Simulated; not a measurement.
# KLaC: a trial structure relaxed

The task: take a trial cell of KLaC to zero force and stress.

Computed with an electronic-structure code (DFT PBE, scalar-relativistic, plane waves, PAW, unless a step's input says otherwise).

1 further run of the same task is left out (it didn't finish).

## 1. The starting structure

The structure is orthorhombic, space group Cmmm (No. 65). The conventional cell has a = 5.564 Å, b = 6.640 Å, c = 3.522 Å, α = 90.00°, β = 90.00°, γ = 90.00°. K (site symmetry mmm) is surrounded by 2 C at 1.76 Å. Around La (site symmetry mmm) lie 2 K at 2.78 Å. C (site symmetry mmm) is surrounded by 2 K at 1.76 Å.

Coordinates:

```
CELL_PARAMETERS angstrom
2.78185 -3.32016 0.00000
2.78185 3.32016 0.00000
0.00000 0.00000 3.52243
ATOMIC_POSITIONS crystal
K 0.50000 0.50000 0.50000
La 0.00000 0.00000 0.50000
C 0.50000 0.50000 0.00000
```

A structure generator made this guess: random cell by space group and Wyckoff sites (Cmmm, No. 65). Its size is a rough estimate.

## 2. Probe: one point on a coarse mesh

Contents of input.yaml:

```yaml
crystal:
  lattice:
    - [2.78184604, -3.32015895, 0.0]
    - [2.78184604, 3.32015895, 0.0]
    - [0.0, 0.0, 3.52242957]
  atoms:
    - { symbol: K, position: [0.5, 0.5, 0.5] }
    - { symbol: La, position: [0.0, 0.0, 0.5] }
    - { symbol: C, position: [0.5, 0.5, 0.0] }
basis:
  ecutwfc: 420
kpoints:
  mp_grid: { grid: [4, 4, 6] }
hamiltonian:
  xc: pbe
scf:
  occupations: { method: gaussian, width: 0.1 }
  lower_state_search: "off"
output:
  forces: true
  stress: true
  eigenvalues: true
```

Started as:

```sh
dft run input.yaml --threads 1 --pin off --max-ram 2048MiB --backend cpu --events-out ev --progress --plain --runs-dir out
```

The program printed (excerpt; [...] marks lines left out):

```text
[...]
SCF converged after 8 iterations
Free energy (F): -8028.346645 eV
[...]
E sigma→0 (E₀):  -8028.338423 eV
Entropy (-TS):   -0.016443 eV (-5.481 meV/atom)
Fermi energy:    10.561460 eV
[...]
--- Forces (eV/Å), atoms counted from 1 ---
  atom   1  K     -0.00000000     0.00000000     0.00000000
  atom   2  La     0.00000000    -0.00000000     0.00000000
  atom   3  C      0.00000000     0.00000000     0.00000000
[...]
--- Stress (GPa, compression-positive) ---
        2.786262       0.000000      -0.000000
        0.000000      -1.546570       0.000000
       -0.000000       0.000000      52.471499
  P = ⅓ Tr σ = 17.9037 GPa (179.037 kbar)
--- Band table (eV; the first three rows and the last of 28) ---
  k-point 0: bands = ["-23.2703", "-20.8388", "-7.8501", "-6.7671", "-6.6476", "-5.9793", "-4.0508", "-3.4639", "1.6553", "8.6974", "9.0319", "9.7810", "10.0690", "10.7005", "11.1649", "11.5671"]
[...]
```

Run time: 2 s. Hardware: 1 thread of Arm Neoverse V2, shared host; peak memory 0.34 GiB.

From the probe: pressure 17.9 GPa, largest force 0.00 eV/Å, gap on this mesh none (metal). A cheap, loose relaxation comes first.

## 3. Coarse relaxation

input.yaml, as its differences from that of step 2:

```diff
@@ -22 +22,6 @@
   eigenvalues: true
+relax:
+  adjacent_minimum: "off"
+  f_tol: 0.04
+  max_steps: 70
+  cell: { stress_tol: 0.4 }
```

Started as:

```sh
dft run input.yaml --threads 1 --pin off --max-ram 2048MiB --backend cpu --events-out ev --progress --plain --runs-dir out
```

The program printed:

```text
Warning: RAYON_NUM_THREADS=1 ignored (pool sized by the plan → 1); use --threads N
Engine: dft, aarch64-unknown-linux-gnu
Pseudopotentials: kind: paw
Pseudopotential: K, paw, valence charge 9, recommended cutoff 420 eV (normal), K.paw
Pseudopotential: La, paw, valence charge 11, recommended cutoff 420 eV (normal), La.paw
Pseudopotential: C, paw, valence charge 4, recommended cutoff 420 eV (normal), C.paw
Functional definition: PBE
  parameter kappa = 0.804
  parameter beta = 0.06672455060314922
  exchange = pbe_x(kappa = kappa, mu = beta*pi^2/3)
  correlation = pbe_c(beta = beta)
Crystal: 3 atoms, lattice volume = 65.068 Å³
Basis set: ecut = 420 eV, 1265 PW (Γ), exchange–correlation on 60×60×48 points (8 copies of the dense FFT grid, shifted against one another)
Bands: 16, of which v1, the nominal top of the filled ones, is band 12 counted from 1 (11 counted from 0)
Symmetry: 8 space group operations
Space group: Cmmm (ITA 65), of the structure as read, at distance tolerance 4.0e-5 Å
k-points: 28 of 96
Non-local potential: K, projectors of the file, l = 0: 3, l = 1: 2, l = 2: 2
Non-local potential: La, projectors of the file, l = 0: 3, l = 1: 2, l = 2: 2, l = 3: 3
Non-local potential: C, projectors of the file, l = 0: 2, l = 1: 2, l = 2: 1
PAW form: soft (Blöchl's): semilocal exchange-correlation on the pseudo side does not see the compensation charge
PAW one-centre angular grid: K, 110 points (default); XC on 64 Gauss nodes
PAW one-centre angular grid: La, 590 points (default); XC on 64 Gauss nodes
PAW one-centre angular grid: C, 110 points (default); XC on 64 Gauss nodes
Initial density: superposition of atomic densities (neutral atoms: chi_scale 0, normalization atom), corrected by the library's trained network
Initial wavefunctions: pseudopotential atomic-orbital guess
Functional: x = pbe(κ = 0.804, μ = 0.2195149727645171), c = pbe(β = 0.06672455060314922)
SCF iter   1: F=—  HF=-8028.523191 eV  |F-HF|=—  |Δ(HF+E_count)|=         —  Δρ=2.60e-2  dr2=9.91e-1  ethr=1.77e-3  ⟨swp⟩=5.7  Hψ=2377  notcnv=0
preconditioner: auto → Kerker (q_TF=auto, 2.310 Å⁻¹)  [metal: Δε(μ)=0.028 eV  Ē_g=12.125 eV  σ=0.100 eV  W_gap=0.16  n_scr=10 (ndim 8)  ℏωp=20.6 eV  f_vac=0.000  D(μ)=1.81/eV (n_scr^D=8)]
SCF iter   2: F=—  HF=-8028.381516 eV  |F-HF|=—  |Δ(HF+E_count)|=   1.42e-1  Δρ=1.28e-2  dr2=1.27e-1  ethr=1.77e-3  ⟨swp⟩=2.5  Hψ=894  notcnv=0
SCF iter   3: F=—  HF=-8028.357513 eV  |F-HF|=—  |Δ(HF+E_count)|=   2.40e-2  Δρ=6.44e-3  dr2=4.64e-2  ethr=5.28e-4  ⟨swp⟩=2.4  Hψ=661  notcnv=0
SCF iter   4: F=—  HF=-8028.346558 eV  |F-HF|=—  |Δ(HF+E_count)|=   1.10e-2  Δρ=1.22e-3  dr2=1.08e-3  ethr=1.93e-4  ⟨swp⟩=2.0  Hψ=644  notcnv=0
SCF iter   5: F=—  HF=-8028.346575 eV  |F-HF|=—  |Δ(HF+E_count)|=   1.74e-5  Δρ=4.85e-4  dr2=2.37e-4  ethr=4.51e-6  ⟨swp⟩=2.3  Hψ=780  notcnv=0
SCF iter   6: F=—  HF=-8028.346569 eV  |F-HF|=—  |Δ(HF+E_count)|=   6.18e-6  Δρ=1.15e-4  dr2=9.19e-6  ethr=9.86e-7  ⟨swp⟩=2.5  Hψ=646  notcnv=0
SCF iter   7: F=—  HF=-8028.346644 eV  |F-HF|=—  |Δ(HF+E_count)|=   7.53e-5  Δρ=4.32e-5  dr2=1.72e-6  ethr=3.83e-8  ⟨swp⟩=2.5  Hψ=740  notcnv=0
SCF iter   8: F=-8028.346645 eV  HF=-8028.346645 eV  |F-HF|=9.20e-9  |Δ(HF+E_count)|=   3.06e-7  Δρ=1.04e-5  dr2=9.89e-8  ethr=4.17e-10  ⟨swp⟩=6.1  Hψ=2490  notcnv=0
SCF 1 converged in 8 iterations: F = -8028.346645 eV  dr2 = 9.89e-8
relax step   1: F+E_penalty+E_count = -8028.34664467 eV  Δ(F+E_penalty+E_count) = +0.000e0 eV  max|allowed force component| = 1.578e-29 eV/Å  Δτ_max = 0.0000 Å  P = +17.904 GPa  Ω = 65.068 Å³  (8 SCF iters, dr2 threshold 1.00e-7 eV, accepted)
Crystal: 3 atoms, lattice volume = 68.363 Å³
Basis set: ecut = 420 eV, 1351 PW (Γ), exchange–correlation on 60×60×48 points (8 copies of the dense FFT grid, shifted against one another)
Initial density: handed on by an earlier stage of this run
Initial wavefunctions: those handed on with the density
iter 1 solved again at ethr=1.49e-3 eV; its pass at ethr=3.10e-3 eV (dr2=3.57e-1 eV) is discarded
SCF iter   1: F=—  HF=-8029.271589 eV  |F-HF|=—  |Δ(HF+E_count)|=         —  Δρ=1.68e-2  dr2=3.59e-1  ethr=1.49e-3  ⟨swp⟩=1.0  Hψ=3855  notcnv=0
preconditioner: auto → Kerker (q_TF=auto, 2.292 Å⁻¹)  [metal: Δε(μ)=0.008 eV  Ē_g=11.669 eV  σ=0.100 eV  W_gap=0.05  n_scr=18 (ndim 8)  ℏωp=20.1 eV  f_vac=0.000  D(μ)=3.04/eV (n_scr^D=26)]
SCF iter   2: F=—  HF=-8029.220003 eV  |F-HF|=—  |Δ(HF+E_count)|=   5.16e-2  Δρ=6.09e-3  dr2=4.35e-2  ethr=1.49e-3  ⟨swp⟩=3.1  Hψ=796  notcnv=0
SCF iter   3: F=—  HF=-8029.214712 eV  |F-HF|=—  |Δ(HF+E_count)|=   5.29e-3  Δρ=2.74e-3  dr2=7.16e-3  ethr=1.81e-4  ⟨swp⟩=2.2  Hψ=741  notcnv=0
SCF iter   4: F=—  HF=-8029.213318 eV  |F-HF|=—  |Δ(HF+E_count)|=   1.39e-3  Δρ=4.19e-4  dr2=1.54e-4  ethr=2.98e-5  ⟨swp⟩=2.3  Hψ=727  notcnv=0
SCF iter   5: F=—  HF=-8029.213458 eV  |F-HF|=—  |Δ(HF+E_count)|=   1.40e-4  Δρ=1.48e-4  dr2=2.35e-5  ethr=6.41e-7  ⟨swp⟩=2.3  Hψ=706  notcnv=0
SCF iter   6: F=—  HF=-8029.213458 eV  |F-HF|=—  |Δ(HF+E_count)|=   3.38e-7  Δρ=5.88e-5  dr2=2.60e-6  ethr=9.78e-8  ⟨swp⟩=2.5  Hψ=760  notcnv=0
SCF iter   7: F=-8029.213458 eV  HF=-8029.213458 eV  |F-HF|=3.17e-8  |Δ(HF+E_count)|=   1.44e-7  Δρ=1.16e-5  dr2=8.16e-8  ethr=1.25e-9  ⟨swp⟩=8.5  Hψ=2644  notcnv=0
the search or the solves at the SCF's close seem to have found levels that the self-consistency loop had missed (the run counts 1). By its estimate they hold under 1e-12 electrons; where the run keeps them, the occupations were computed again with them
SCF 2 converged in 7 iterations: F = -8029.213458 eV  dr2 = 8.16e-8
relax step   2: F+E_penalty+E_count = -8029.21345821 eV  Δ(F+E_penalty+E_count) = -8.668e-1 eV  max|allowed force component| = 8.415e-30 eV/Å  Δτ_max = 0.0000 Å  P = +12.155 GPa  Ω = 68.363 Å³  energy of the carried Pulay correction = -1.380e-3 eV  (7 SCF iters, dr2 threshold 3.00e-7 eV, accepted)
Crystal: 3 atoms, lattice volume = 71.860 Å³
Basis set: ecut = 420 eV, 1403 PW (Γ), exchange–correlation on 60×60×48 points (8 copies of the dense FFT grid, shifted against one another)
iter 1 solved again at ethr=1.50e-3 eV; its pass at ethr=3.10e-3 eV (dr2=3.60e-1 eV) is discarded
SCF iter   1: F=—  HF=-8029.828982 eV  |F-HF|=—  |Δ(HF+E_count)|=         —  Δρ=1.58e-2  dr2=3.60e-1  ethr=1.50e-3  ⟨swp⟩=1.0  Hψ=4109  notcnv=0
preconditioner: auto → Kerker (q_TF=auto, 2.273 Å⁻¹)  [metal: Δε(μ)=0.034 eV  Ē_g=11.605 eV  σ=0.100 eV  W_gap=0.19  n_scr=18 (ndim 8)  ℏωp=19.6 eV  f_vac=0.000  D(μ)=3.41/eV (n_scr^D=26)]
SCF iter   2: F=—  HF=-8029.795291 eV  |F-HF|=—  |Δ(HF+E_count)|=   3.37e-2  Δρ=9.06e-3  dr2=1.45e-1  ethr=1.50e-3  ⟨swp⟩=3.3  Hψ=813  notcnv=0
SCF iter   3: F=—  HF=-8029.782356 eV  |F-HF|=—  |Δ(HF+E_count)|=   1.29e-2  Δρ=2.45e-3  dr2=7.55e-3  ethr=6.03e-4  ⟨swp⟩=2.6  Hψ=743  notcnv=0
SCF iter   4: F=—  HF=-8029.781076 eV  |F-HF|=—  |Δ(HF+E_count)|=   1.28e-3  Δρ=1.02e-3  dr2=1.35e-3  ethr=3.14e-5  ⟨swp⟩=2.2  Hψ=734  notcnv=0
SCF iter   5: F=—  HF=-8029.780898 eV  |F-HF|=—  |Δ(HF+E_count)|=   1.78e-4  Δρ=4.45e-4  dr2=2.66e-4  ethr=5.61e-6  ⟨swp⟩=1.6  Hψ=513  notcnv=0
SCF iter   6: F=—  HF=-8029.781071 eV  |F-HF|=—  |Δ(HF+E_count)|=   1.73e-4  Δρ=1.08e-4  dr2=7.48e-6  ethr=1.11e-6  ⟨swp⟩=2.0  Hψ=563  notcnv=0
SCF iter   7: F=—  HF=-8029.781072 eV  |F-HF|=—  |Δ(HF+E_count)|=   1.61e-6  Δρ=2.15e-5  dr2=3.25e-7  ethr=3.12e-8  ⟨swp⟩=2.3  Hψ=776  notcnv=0
SCF iter   8: F=-8029.781072 eV  HF=-8029.781073 eV  |F-HF|=9.14e-8  |Δ(HF+E_count)|=   8.27e-8  Δρ=1.09e-5  dr2=1.31e-7  ethr=1.25e-9  ⟨swp⟩=7.9  Hψ=2473  notcnv=0
SCF 3 converged in 8 iterations: F = -8029.781072 eV  dr2 = 1.31e-7
relax step   3: F+E_penalty+E_count = -8029.78107249 eV  Δ(F+E_penalty+E_count) = -5.676e-1 eV  max|allowed force component| = 2.367e-30 eV/Å  Δτ_max = 0.0000 Å  P = +7.905 GPa  Ω = 71.860 Å³  energy of the carried Pulay correction = -2.770e-3 eV  (8 SCF iters, dr2 threshold 3.00e-7 eV, accepted)
[... from here on, the SCF cycles and remarks between the steps are left out ...]
relax step   4: F+E_penalty+E_count = -8030.17533176 eV  Δ(F+E_penalty+E_count) = -3.943e-1 eV  max|allowed force component| = 1.893e-29 eV/Å  Δτ_max = 0.0000 Å  P = +5.904 GPa  Ω = 75.494 Å³  energy of the carried Pulay correction = -4.131e-3 eV  (7 SCF iters, dr2 threshold 3.00e-7 eV, accepted)
relax step   5: F+E_penalty+E_count = -8030.46754705 eV  Δ(F+E_penalty+E_count) = -2.922e-1 eV  max|allowed force component| = 1.052e-30 eV/Å  Δτ_max = 0.0000 Å  P = +4.175 GPa  Ω = 78.529 Å³  energy of the carried Pulay correction = -5.135e-3 eV  (7 SCF iters, dr2 threshold 3.00e-7 eV, accepted)
relax step   6: F+E_penalty+E_count = -8030.62431634 eV  Δ(F+E_penalty+E_count) = -1.568e-1 eV  max|allowed force component| = 2.498e-30 eV/Å  Δτ_max = 0.0000 Å  P = +1.826 GPa  Ω = 82.789 Å³  energy of the carried Pulay correction = -6.593e-3 eV  (7 SCF iters, dr2 threshold 3.00e-7 eV, accepted)
relax step   7: F+E_penalty+E_count = -8030.65712650 eV  Δ(F+E_penalty+E_count) = -3.281e-2 eV  max|allowed force component| = 4.733e-30 eV/Å  Δτ_max = 0.0000 Å  P = +0.123 GPa  Ω = 87.392 Å³  energy of the carried Pulay correction = -8.232e-3 eV  (8 SCF iters, dr2 threshold 3.00e-7 eV, accepted)
relax step   8: F+E_penalty+E_count = -8030.65828221 eV  Δ(F+E_penalty+E_count) = -1.156e-3 eV  max|allowed force component| = 1.315e-30 eV/Å  Δτ_max = 0.0000 Å  P = +0.003 GPa  Ω = 87.850 Å³  energy of the carried Pulay correction = -8.397e-3 eV  (6 SCF iters, dr2 threshold 3.00e-7 eV, accepted)
relax step   9: F+E_penalty+E_count = -8030.75125507 eV  Δ(F+E_penalty+E_count) = -9.297e-2 eV  max|allowed force component| = 1.315e-30 eV/Å  Δτ_max = 0.0000 Å  P = +1.021 GPa  Ω = 87.850 Å³  stress off target by 2.20e0 GPa  SCF on the basis re-selected at this cell (its energy is not comparable with the rows above)  (9 SCF iters)
relax step  10: F+E_penalty+E_count = -8030.76493718 eV  Δ(F+E_penalty+E_count) = -1.368e-2 eV  max|allowed force component| = 3.681e-30 eV/Å  Δτ_max = 0.0000 Å  P = +0.299 GPa  Ω = 91.029 Å³  energy of the carried Pulay correction = -1.234e-3 eV  (7 SCF iters, dr2 threshold 3.00e-7 eV, accepted)
relax step  11: F+E_penalty+E_count = -8030.76538543 eV  Δ(F+E_penalty+E_count) = -4.482e-4 eV  max|allowed force component| = 1.052e-30 eV/Å  Δτ_max = 0.0000 Å  P = -0.062 GPa  Ω = 93.219 Å³  energy of the carried Pulay correction = -2.295e-3 eV  (6 SCF iters, dr2 threshold 3.00e-7 eV, accepted)
Basis set: ecut = 420 eV, 1831 PW (Γ), exchange–correlation on 64×64×64 points (8 copies of the dense FFT grid, shifted against one another)
iter 1 solved again at ethr=3.20e-7 eV; its pass at ethr=3.10e-3 eV (dr2=7.68e-5 eV) is discarded
SCF iter   1: F=—  HF=-8030.767695 eV  |F-HF|=—  |Δ(HF+E_count)|=         —  Δρ=1.26e-4  dr2=9.20e-6  ethr=3.20e-7  ⟨swp⟩=4.3  Hψ=3798  notcnv=0
preconditioner: auto → Kerker (q_TF=auto, 2.176 Å⁻¹)  [metal: Δε(μ)=0.041 eV  Ē_g=3.096 eV  σ=0.100 eV  W_gap=0.22  n_scr=18 (ndim 8)  ℏωp=10.9 eV  f_vac=0.000  D(μ)=3.33/eV (n_scr^D=26)]
SCF iter   2: F=—  HF=-8030.767715 eV  |F-HF|=—  |Δ(HF+E_count)|=   1.93e-5  Δρ=5.78e-5  dr2=8.54e-7  ethr=3.83e-8  ⟨swp⟩=2.0  Hψ=577  notcnv=0
SCF iter   3: F=—  HF=-8030.767716 eV  |F-HF|=—  |Δ(HF+E_count)|=   1.16e-6  Δρ=2.90e-5  dr2=1.49e-7  ethr=3.56e-9  ⟨swp⟩=2.0  Hψ=612  notcnv=0
SCF iter   4: F=—  HF=-8030.767717 eV  |F-HF|=—  |Δ(HF+E_count)|=   7.77e-7  Δρ=3.19e-6  dr2=1.59e-8  ethr=6.22e-10  ⟨swp⟩=2.0  Hψ=639  notcnv=0
SCF iter   5: F=—  HF=-8030.767717 eV  |F-HF|=—  |Δ(HF+E_count)|=   1.61e-9  Δρ=1.10e-6  dr2=2.72e-9  ethr=6.64e-11  ⟨swp⟩=2.0  Hψ=603  notcnv=0
SCF iter   6: F=-8030.767717 eV  HF=-8030.767717 eV  |F-HF|=5.46e-11  |Δ(HF+E_count)|=  9.28e-11  Δρ=3.21e-7  dr2=1.41e-10  ethr=8.00e-12  ⟨swp⟩=4.9  Hψ=1647  notcnv=0
SCF 12 converged in 6 iterations: F = -8030.767717 eV  dr2 = 1.41e-10
relax step  12: F+E_penalty+E_count = -8030.76771651 eV  Δ(F+E_penalty+E_count) = -2.331e-3 eV  max|allowed force component| = 9.203e-31 eV/Å  Δτ_max = 0.0000 Å  P = -0.060 GPa  Ω = 93.219 Å³  stress off target by 9.16e-2 GPa  SCF on the basis re-selected at this cell (its energy is not comparable with the rows above)  (6 SCF iters)
basis re-selected at this cell: Δ(F+E_penalty+E_count) = -2.331e-3 eV, ΔP = +0.001 GPa vs the last step (what re-selecting the basis moved, of the pressure what is left beyond the Pulay correction that the steps carried, after the strain that the cell walked since its last selection, with what the two solves' SCF thresholds leave and, on support functions, any second-order correction that the steps lacked; it is no measure of the basis error at this ecutwfc). The dense FFT grid was sized anew with the basis: this SCF ran on 32×32×32 points, the steps before it on 30×30×32, so part of this shift can come from that change (see relax.cell in the input reference). This SCF's stress stands 9.16e-2 GPa from its target on what of the cell is left free (relax.cell.stress_tol is 4.00e-1 GPa) and its largest allowed force component is 9.20e-31 eV/Å (relax.f_tol is 4.00e-2 eV/Å): within both
SCF converged after 6 iterations
Free energy (F): -8030.767717 eV
Harris-Foulkes:  -8030.767717 eV  (|F-HF|=5.46e-11)
Internal energy: -8030.751096 eV  (E = F + TS)
E sigma→0 (E₀):  -8030.759406 eV
Entropy (-TS):   -0.016621 eV (-5.540 meV/atom)
Fermi energy:    6.520149 eV
--- Per-component energies (eV) ---
  E_band       = -188.641237
  E_kinetic    = 522.539166
  E_local      = -1204.663960  (includes V_loc(G=0)·N_el)
  E_nonlocal   = 140.951575
  E_hartree    = 408.357561
  E_xc         = -316.644256
  E_vxc        = -364.205326  (∫ρ·V_xc dr)
  E_paw        = -6298.337576  (= ΣΔE_a)
  E_vpaw       = -99.978036  (= ΣTr[D̂ρ^β])
  E_aug_tail   = -0.000001  (compensation charges beyond the density's cutoff)
  E_ewald      = -1282.953604
  E_smearing   = -0.016621  (= −TS)
  E_closure    = -0.000000  (closes the sum)
  Σ components = -8030.767717   (vs F -8030.767717, Δ=0.00e0)
--- Forces (eV/Å), atoms counted from 1 ---
  atom   1  K      0.00000000     0.00000000     0.00000000
  atom   2  La    -0.00000000     0.00000000     0.00000000
  atom   3  C     -0.00000000     0.00000000     0.00000000
  max |Σ_I F_I| component: 2.76e-30 eV/Å
--- Stress (GPa, compression-positive) ---
       -0.091618       0.000000       0.000000
        0.000000      -0.035153      -0.000000
        0.000000      -0.000000      -0.054673
  P = ⅓ Tr σ = -0.0605 GPa (-0.605 kbar)
--- Band table (eV; the first three rows and the last of 28) ---
  k-point 0: bands = ["-27.6535", "-24.2561", "-11.6226", "-11.2385", "-11.2261", "-7.9505", "-7.8220", "-7.7774", "-2.0119", "5.1473", "5.3647", "6.5560", "6.5705", "6.7757", "7.1164", "7.1294"]
  k-point 1: bands = ["-27.6524", "-24.2551", "-11.6202", "-11.2628", "-11.2242", "-8.0317", "-7.8191", "-7.7751", "-1.7058", "5.1941", "5.3909", "6.1758", "6.5881", "6.8440", "7.0383", "7.1789"]
  k-point 2: bands = ["-27.6504", "-24.2533", "-11.6156", "-11.3110", "-11.2204", "-8.1815", "-7.8131", "-7.7707", "-1.0245", "5.1906", "5.2936", "5.6589", "6.2497", "6.4665", "7.1181", "7.1641"]
  k-point 27: bands = ["-27.6271", "-24.2636", "-11.7605", "-11.4214", "-11.2946", "-8.2538", "-7.7471", "-7.7190", "-0.4654", "4.5248", "4.6237", "5.4991", "7.0875", "7.1222", "7.1502", "7.1601"]
--- Relaxed structure (10 steps of the walk, 10 accepted, 2 SCFs on fresh bases) ---
  F+E_penalty+E_count = -8030.76771651 eV   max|allowed force component| = 9.203e-31 eV/Å   (the final SCF, on the basis selected at the relaxed cell)
  cell:  # Å, volume = 93.2186 Å³
    - [3.018509799585702, -3.360453402634946, -6.01574333699095e-17]
    - [3.018509799585702, 3.360453402634946, -6.015743336990953e-17]
    - [-7.61725556017737e-17, -6.885006728179485e-33, 4.594963915833282]
  atoms:
    - { symbol: K, position: [0.5, 0.5, 0.5] }
    - { symbol: La, position: [7.703719777548943e-34, -7.703719777548943e-34, 0.5] }
    - { symbol: C, position: [0.5, 0.5, 0.0] }
```

Run time: 30 s. Hardware: 1 thread of Arm Neoverse V2, shared host; peak memory 0.38 GiB.

Step by step:

```csv
step,E - E(step 1) (eV/cell),largest force component (eV/Å),pressure (GPa),volume (Å³)
1,0.0000,0.0000,17.90,65.07
2,-0.8668,0.0000,12.16,68.36
3,-1.4344,0.0000,7.91,71.86
4,-1.8287,0.0000,5.90,75.49
5,-2.1209,0.0000,4.17,78.53
6,-2.2777,0.0000,1.83,82.79
7,-2.3105,0.0000,0.12,87.39
8,-2.3116,0.0000,0.00,87.85
9,-2.4046,0.0000,1.02,87.85
10,-2.4183,0.0000,0.30,91.03
11,-2.4187,0.0000,-0.06,93.22
12,-2.4211,0.0000,-0.06,93.22
```

Step 1 is the start. Steps 9, 12 each repeat the geometry before them on a plane-wave basis chosen anew, so the energy can jump there without any move.

Lengths and angles in the start's conventional setting:

|  | before | after | change |
| --- | --- | --- | --- |
| a (Å) | 5.564 | 6.037 | +8.5 % |
| b (Å) | 6.640 | 6.721 | +1.2 % |
| c (Å) | 3.522 | 4.595 | +30.4 % |
| volume (Å³/atom) | 21.69 | 31.07 | +43.3 % |
| shortest distance (Å) | 1.761 | 2.297 | +30.4 % |
| space group (0.01 Å) | Cmmm | Cmmm | same |

The run keeps the 8 symmetry operations of the start, so it could not have lowered the symmetry.

[end of part 1 of 2]
